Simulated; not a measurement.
# Na2Te: a single-point run

Aim: a sound single-point run of Na2Te. The structure is shown as the input types it.

The COD entry's cell or inner coordinates are ideal or old and differ from later refinements, so a difference from it is no clean test against experiment.

Program: an electronic-structure code. Level of theory: DFT, LDA, all-electron LAPW, scalar-relativistic. These are calculated values, not measurements.

### Step 1. The structure to begin with

Symmetry: Fm-3m, No. 225, cubic system. Conventional cell: a = 6.790 Å, b = 6.790 Å, c = 6.790 Å, α = 90.00°, β = 90.00°, γ = 90.00°. Around Na (site symmetry -43m) lie 4 Te at 2.94 Å. Around Te (site symmetry m-3m) lie 8 Na at 2.94 Å.

As a file:

```
CELL_PARAMETERS angstrom
0.00000 3.39486 3.39486
3.39486 0.00000 3.39486
3.39486 3.39486 0.00000
ATOMIC_POSITIONS crystal
Na 0.25000 0.25000 0.25000
Na 0.75000 0.75000 0.75000
Te 0.00000 0.00000 0.00000
```

### Step 2. The calculation

File input.yaml:

```yaml
crystal:
  lattice:
    - [0.0, 3.3948580729, 3.3948580729]
    - [3.3948580729, 0.0, 3.3948580729]
    - [3.3948580729, 3.3948580729, 0.0]
  atoms:
    - { symbol: Na, position: [0.25, 0.25, 0.25] }
    - { symbol: Na, position: [0.75, 0.75, 0.75] }
    - { symbol: Te, position: [0.0, 0.0, 0.0] }
kpoints:
  mp_grid: { grid: [9, 9, 9] }
  band_path:
    path:
      - [0.0, 0.0, 0.0]
      - [0.5, 0.0, 0.5]
      - [0.625, 0.25, 0.625]
      - [0.375, 0.375, 0.75]
      - [0.0, 0.0, 0.0]
      - [0.5, 0.5, 0.5]
      - [0.5, 0.25, 0.75]
      - [0.5, 0.0, 0.5]
    npoints: 6
scf:
  occupations: { method: fermi_dirac, width: 0.05 }
  convergence: { dr2_threshold: 0.0 }
  max_iter: 50
hamiltonian:
  xc: lda
  pseudopotentials: { kind: all_electron, lapw: { basis_error: 0.001 } }
output:
  forces: true
  stress: true
  eigenvalues: true
  populations: true
```

Command:

```sh
dft run input.yaml --threads 1 --pin off --max-ram 3072MiB --backend cpu --events-out ev --progress --plain --runs-dir out
```

**Question.** How will this run end, and is anything wrong with its input?

Nothing was computed: the input was turned down at the start. The line that matters: «invalid value for `scf.convergence.dr2_threshold`: must be finite and > 0; got 0 eV»

The suspect setting: scf.convergence.dr2_threshold is 0.0. The number typed is not permitted for that setting.

Remedy: delete scf.convergence.dr2_threshold (the default then holds).

The run behind this (3 atoms in its input) lasted 0.02 s of wall time on one thread of Arm Neoverse V2. The host was shared with other jobs. The program was a development build.
